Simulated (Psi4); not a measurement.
# CH4BI (SMILES CBI) at r2SCAN/def2-SVPD (core potential)

What is the energy change on altering one bond length of CH4BI at r2SCAN/def2-SVPD (core potential)? 

The results are computed with Psi4 1.11.

## Step 1: The molecule

CH4BI has 7 atoms, charge 0, and is taken as a singlet. SMILES: `CBI`. Geometry: relaxed at PBE0-D4/def2-TZVP.

Bond lengths: C1–B2 1.545 Å, B2–I3 2.124 Å, C1–H4 1.089 Å, C1–H5 1.098 Å, C1–H6 1.097 Å, B2–H7 1.192 Å. Angles: C1–B2–I3 122.2°, C1–B2–H7 123.2°, I3–B2–H7 114.6°, B2–C1–H4 115.8°, B2–C1–H5 108.6°, B2–C1–H6 109.0°, H4–C1–H5 109.0°, H4–C1–H6 109.2°, H5–C1–H6 104.8°.

## Step 2: Energy and forces at r2SCAN/def2-SVPD (core potential)

The input, input.in:

```
memory 1.6 GB

molecule {
  0 1
  C     -0.639000     0.008700    -0.392400
  B      0.712300    -0.201900     0.327400
  I      1.548000     1.263000     1.618000
  H     -1.147000     0.948600    -0.180500
  H     -0.474800    -0.072100    -1.475000
  H     -1.308300    -0.825800    -0.147300
  H      1.370000    -1.188400     0.204200
  symmetry c1
}

set {
  basis def2-SVPD
  puream true
  e_convergence 1e-09
  d_convergence 1e-08
  scf_type pk
  dft_radial_points 99
  dft_spherical_points 590
}

e_tot, wfn = gradient('r2scan', return_wfn=True)
oeprop(wfn, 'QUADRUPOLE', 'MULLIKEN_CHARGES', 'DIPOLE')
```

Started as:

```
$ psi4 input.in input.out -n 1
```

input.out:

```text
[...]
  Running in c1 symmetry.
[...]
  Nuclear repulsion =   98.781457794691164
[...]
  Multiplicity = 1
[...]
  Nalpha       = 20
  Nbeta        = 20
[...]
    Number of basis functions: 107
[...]
   @RKS iter   1:  -362.54626052070290   -1.83950e+00   9.19697e-03 DIIS/ADIIS
[...]
   @RKS iter  12:  -363.10712426434833   -1.70530e-12   3.50751e-09 DIIS
[...]
  @RKS Final Energy:  -363.10712426434833
   => Energetics <=
    Nuclear Repulsion Energy =             98.7814577946911641
    One-Electron Energy =                -800.8444464177997588
    Two-Electron Energy =                 372.2022551614146550
    DFT Exchange-Correlation Energy =     -33.2463908026544033
    Empirical Dispersion Energy =           0.0000000000000000
    VV10 Nonlocal Energy =                  0.0000000000000000
    Total Energy =                       -363.1071242643483288
[...]
  -Total Gradient:
     Atom            X                  Y                   Z
    ------   -----------------  -----------------  -----------------
       1       -0.002972938031    -0.000599563461    -0.002250588778
       2        0.002641235526    -0.000028448909     0.001623339497
       3       -0.001909404947    -0.003383024865    -0.002975319548
       4        0.002852233219    -0.004577226656    -0.000771066809
       5       -0.000513175950     0.000678392769     0.004752887033
       6        0.002929393798     0.003808193914    -0.000708691387
       7       -0.002896259313     0.004279761797     0.000505301340
[...]
 Multipole Moments:
 ------------------------------------------------------------------------------------
     Multipole            Electronic (a.u.)      Nuclear  (a.u.)        Total (a.u.)
 ------------------------------------------------------------------------------------
 L = 1.  Multiply by 2.5417464519 to convert [e a0] to [Debye]
 Dipole X            :         25.7094993          -26.1026840           -0.3931848
 Dipole Y            :         21.1671905          -21.3874710           -0.2202805
 Dipole Z            :         27.0623184          -27.4242748           -0.3619564
 Magnitude           :                                                    0.5780400
 L = 2.  Multiply by 1.3450342976 to convert [e a0^2] to [Debye ang]
 Quadrupole XX       :       -175.1944531          145.7486629          -29.4457901
 Quadrupole XY       :        -81.4883526           83.0671440            1.5787914
[...]
  Mulliken Charges: (a.u.)
   Center  Symbol    Alpha    Beta     Spin     Total
       1     C     2.93501  2.93501  0.00000  0.12997
       2     B     2.60750  2.60750  0.00000 -0.21499
       3     I    12.61910 12.61910  0.00000 -0.23820
       4     H     0.51948  0.51948  0.00000 -0.03897
       5     H     0.49284  0.49284  0.00000  0.01432
       6     H     0.49393  0.49393  0.00000  0.01215
       7     H     0.33214  0.33214  0.00000  0.33572
   Total alpha = 20.00000, Total beta = 20.00000, Total charge = -0.00000
    Psi4 run time: 0:01:05.90
```

Run time: 67 s. Hardware: 1 thread of AMD EPYC 7R43 (Zen 3), shared host; peak memory 0.63 GiB.

## Step 3: The distorted shape, same level

The input, job.dat:

```
memory 1600 mb

molecule mol {
  0 1
  C     -1.044381     0.071879    -0.608335
  B      0.712300    -0.201900     0.327400
  I      1.548000     1.263000     1.618000
  H     -1.552381     1.011779    -0.396435
  H     -0.880181    -0.008921    -1.690935
  H     -1.713681    -0.762621    -0.363235
  H      1.370000    -1.188400     0.204200
  units angstrom
  symmetry c1
}

set globals {
  basis def2-SVPD
  puream true
  e_convergence 1e-09
  d_convergence 1e-08
  scf_type pk
  dft_radial_points 99
  dft_spherical_points 590
}

E, wfn = gradient("r2scan", return_wfn=True)
```

Started as:

```
$ psi4 -n 1 job.dat job.out
```

job.out, cut to the lines that bear on the results:

```text
[...]
    !!!  WARNING: ECP capability is in beta. Please check occupations closely.  !!!
[...]
  Running in c1 symmetry.
[...]
  Nuclear repulsion =   91.813623413097417
[...]
  Multiplicity = 1
[...]
  Nalpha       = 20
  Nbeta        = 20
[...]
    Number of basis functions: 107
[...]
   @RKS iter   1:  -362.52764559695765   -2.08538e+00   8.91225e-03 ADIIS/DIIS
[...]
   @RKS iter  12:  -363.05659387354677   -1.40403e-11   6.71509e-09 DIIS
[...]
  @RKS Final Energy:  -363.05659387354677
   => Energetics <=
    Nuclear Repulsion Energy =             91.8136234130974174
    One-Electron Energy =                -786.7301055917537269
    Two-Electron Energy =                 364.9836162807982873
    DFT Exchange-Correlation Energy =     -33.1237279756887091
    Empirical Dispersion Energy =           0.0000000000000000
    VV10 Nonlocal Energy =                  0.0000000000000000
    Total Energy =                       -363.0565938735467739
[...]
 Multipole Moments:
 ------------------------------------------------------------------------------------
     Multipole            Electronic (a.u.)      Nuclear  (a.u.)        Total (a.u.)
 ------------------------------------------------------------------------------------
 L = 1.  Multiply by 2.5417464519 to convert [e a0] to [Debye]
 Dipole X            :         29.9173467          -30.0068324           -0.0894858
 Dipole Y            :         20.6622924          -20.7790059           -0.1167136
 Dipole Z            :         29.3845056          -29.5039043           -0.1193987
 Magnitude           :                                                    0.1894355
[...]
  -Total Gradient:
     Atom            X                  Y                   Z
    ------   -----------------  -----------------  -----------------
       1       -0.059289919835     0.017057734411    -0.026609523838
       2        0.065418407051    -0.017726305434     0.030744530507
       3        0.004008095058     0.000558241751     0.002735285022
       4       -0.003697509085    -0.006162992559    -0.005901483403
       5       -0.006103795821    -0.001407647332     0.001412310402
       6       -0.001670421062     0.002714769347    -0.005818741966
       7        0.001436629281     0.005117654282     0.003580326625
[...]
```

Wall time 61 s (1 thread of AMD EPYC 7R43 (Zen 3), shared host); peak memory 0.61 GiB.

## Step 4: Results

Level: r2SCAN/def2-SVPD (core potential).

```
                                                         quantity          value
                                        first shape: total energy  -363.10712 Eh
                                       first shape: dipole moment         1.47 D
                                         first shape: HOMO energy       -6.51 eV
                                         first shape: LUMO energy       -2.25 eV
                                       first shape: HOMO–LUMO gap        4.25 eV
                            first shape: largest force on an atom     0.280 eV/Å
                                    distorted shape: total energy  -363.05659 Eh
                                   distorted shape: dipole moment         0.48 D
                                     distorted shape: HOMO energy       -6.55 eV
                                     distorted shape: LUMO energy       -2.71 eV
                                   distorted shape: HOMO–LUMO gap        3.84 eV
                        distorted shape: largest force on an atom     3.827 eV/Å
energy change with the C1–B2 bond stretched from 1.545 to 2.009 Å       1.375 eV
```

In words: With the C1–B2 bond stretched from 1.545 to 2.009 Å the energy rises by 1.38 eV (133 kJ/mol). The first shape isn't relaxed at this level, so the change isn't measured from a minimum. The largest force (first shape) is 0.28 eV/Å: the shape isn't a stationary point for this species at this level. Mulliken charges (first shape) run from -0.24 on I3 to +0.34 on H7; in a basis this large or diffuse they mean little.
